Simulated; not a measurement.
**AsGeH5: rigid torsion scan**

The task is a rigid torsion scan, for AsGeH5.

All numbers are computed with an electronic-structure code through its Python package. Level of theory: PBE0/def2-SVP.

## 1. Starting point

Bond lengths: Ge1–As2 2.409 Å, Ge1–H3 1.511 Å, Ge1–H4 1.544 Å, Ge1–H5 1.529 Å, As2–H6 1.563 Å, As2–H7 1.586 Å. Angles: Ge1–As2–H6 93.2°, Ge1–As2–H7 91.1°, H6–As2–H7 93.3°, As2–Ge1–H3 110.6°, As2–Ge1–H4 105.8°, As2–Ge1–H5 110.4°, H3–Ge1–H4 108.2°, H3–Ge1–H5 113.9°, H4–Ge1–H5 107.6°.

The script holds or builds the structure itself.

## 2. The script

Contents of asgeh5.py:

```python
# -*- coding: utf-8 -*-
from dataclasses import dataclass

import dft
from ase import Atoms


@dataclass(frozen=True)
class Settings:
    basis: str = "def2-SVP"
    functional: str = "pbe0"
    force_tol: float = 0.02


settings = Settings()


def main():
    atoms = Atoms(["Ge", "As", "H", "H", "H", "H", "H"], positions=[
        [-0.3509, -0.6643, -0.4841],
        [0.6675, 1.4434, 0.086],
        [-0.5451, -1.5118, 0.7514],
        [-1.7425, -0.3167, -1.0554],
        [0.4427, -1.357, -1.5921],
        [-0.2262, 1.6324, 1.3549],
        [1.8158, 0.7061, 0.8936],
    ])

    first = (
        dft.Crystal.molecule_from_ase(atoms).calculation()
        .basis(gaussian=settings.basis)
        .functional(settings.functional)
        .relax(force_tolerance=settings.force_tol, max_steps=80)
    )
    atoms.positions = first.run().report["positions_ang"]

    start = atoms.get_dihedral(2, 0, 1, 5)
    energies = {}
    for turn in range(0, 360, 40):
        turned = atoms.copy()
        turned.set_dihedral(2, 0, 1, 5, start + turn, indices=[1, 5, 6])
        setup = dft.Crystal.molecule_from_ase(turned).calculation()
        setup = setup.basis(gaussian=settings.basis).functional(settings.functional)
        energies[round((start + turn) % 360)] = setup.run().report["free_energy_ev"]
    floor = min(energies.values())
    print("dihedral H2-Ge0-As1-H5 (deg)   E - E(min) (kcal/mol)")
    for angle, e in sorted(energies.items()):
        print(f"{angle:8d} {23.060548 * (e - floor):14.3f}  " + "#" * int(30 * (e - floor) / max(max(energies.values()) - floor, 1e-9)))


if __name__ == "__main__":
    main()
```

## 3. What the engine is handed

The engine receives this input (first run):

```yaml
crystal:
  periodic: [false, false, false]
  atoms:
    - { symbol: Ge, position_ang: [-0.3509, -0.6643, -0.4841] }
    - { symbol: As, position_ang: [0.6675, 1.4434, 0.086] }
    - { symbol: H, position_ang: [-0.5451, -1.5118, 0.7514] }
    - { symbol: H, position_ang: [-1.7425, -0.3167, -1.0554] }
    - { symbol: H, position_ang: [0.4427, -1.357, -1.5921] }
    - { symbol: H, position_ang: [-0.2262, 1.6324, 1.3549] }
    - { symbol: H, position_ang: [1.8158, 0.7061, 0.8936] }
basis:
  gaussian:
    orbitals: def2-SVP
hamiltonian:
  xc: pbe0
relax:
  f_tol: 0.02
  max_steps: 80
```

## 4. The run

Launch:

```
> python asgeh5.py
```

The program printed:

```text
dihedral H2-Ge0-As1-H5 (deg)   E - E(min) (kcal/mol)
      34          0.964  ###########################
      74          0.350  ##########
     114          1.039  ##############################
     154          1.028  #############################
     194          0.351  ##########
     234          0.974  ############################
     274          0.760  #####################
     314          0.000
     354          0.774  ######################
```

It took 35 s on 1 thread of Arm Neoverse V2, shared host; peak memory 0.27 GiB.

## 5. The relaxation of run 0, step by step

The steps of the relaxation:

```csv
step,energy from step 1 (eV),largest force component (eV/Å)
1,0.0000,0.8741
2,-0.0464,0.2830
3,-0.0715,0.0527
4,-0.0722,0.0153
```

Step 1 is the start.

Before: Bond lengths: Ge1–As2 2.409 Å, Ge1–H3 1.511 Å, Ge1–H4 1.544 Å, Ge1–H5 1.529 Å, As2–H6 1.563 Å, As2–H7 1.586 Å. Angles: Ge1–As2–H6 93.2°, Ge1–As2–H7 91.1°, H6–As2–H7 93.3°, As2–Ge1–H3 110.6°, As2–Ge1–H4 105.8°, As2–Ge1–H5 110.4°, H3–Ge1–H4 108.2°, H3–Ge1–H5 113.9°, H4–Ge1–H5 107.6°.

After: Bond lengths: Ge1–As2 2.428 Å, Ge1–H3 1.540 Å, Ge1–H4 1.540 Å, Ge1–H5 1.540 Å, As2–H6 1.526 Å, As2–H7 1.526 Å. Angles: Ge1–As2–H6 92.1°, Ge1–As2–H7 92.2°, H6–As2–H7 92.0°, As2–Ge1–H3 112.9°, As2–Ge1–H4 108.3°, As2–Ge1–H5 108.4°, H3–Ge1–H4 109.2°, H3–Ge1–H5 109.2°, H4–Ge1–H5 108.8°.

Run 0 is this relaxation; the runs after it count from 1.

## 6. The runs side by side

One row for each of the 9 runs:

```csv
run,turn (°),energy from run 1 (eV),SCF cycles,CPU time (s)
1,0,0.0000,15,2.3
2,40,0.0336,15,2.3
3,80,0.0418,15,2.3
4,120,0.0152,15,2.3
5,160,0.0450,15,2.3
6,200,0.0446,15,2.3
7,240,0.0152,15,2.3
8,280,0.0422,15,2.3
9,320,0.0330,15,2.3
```

## 7. What came out

```
              quantity     value
         runs compared         9
       range of energy  0.045 eV
lowest point, turn (°)         0
```

What this shows: The lowest point lies at a turn of 0°, the highest 0.045 eV (4.3 kJ/mol) above it at 160°. The grid can miss the true lowest and highest points, and the rest of the molecule is held rigid. Run 0: The relaxation took 3 moves; the largest shift is 0.072 Å, of atom 3 (H). The scan is rigid and the energies are electronic, in a modest basis. With rigid groups the curve can differ much from the relaxed path, the start wasn't checked as a minimum of this torsion, and equivalent turns needn't return to the same energy.
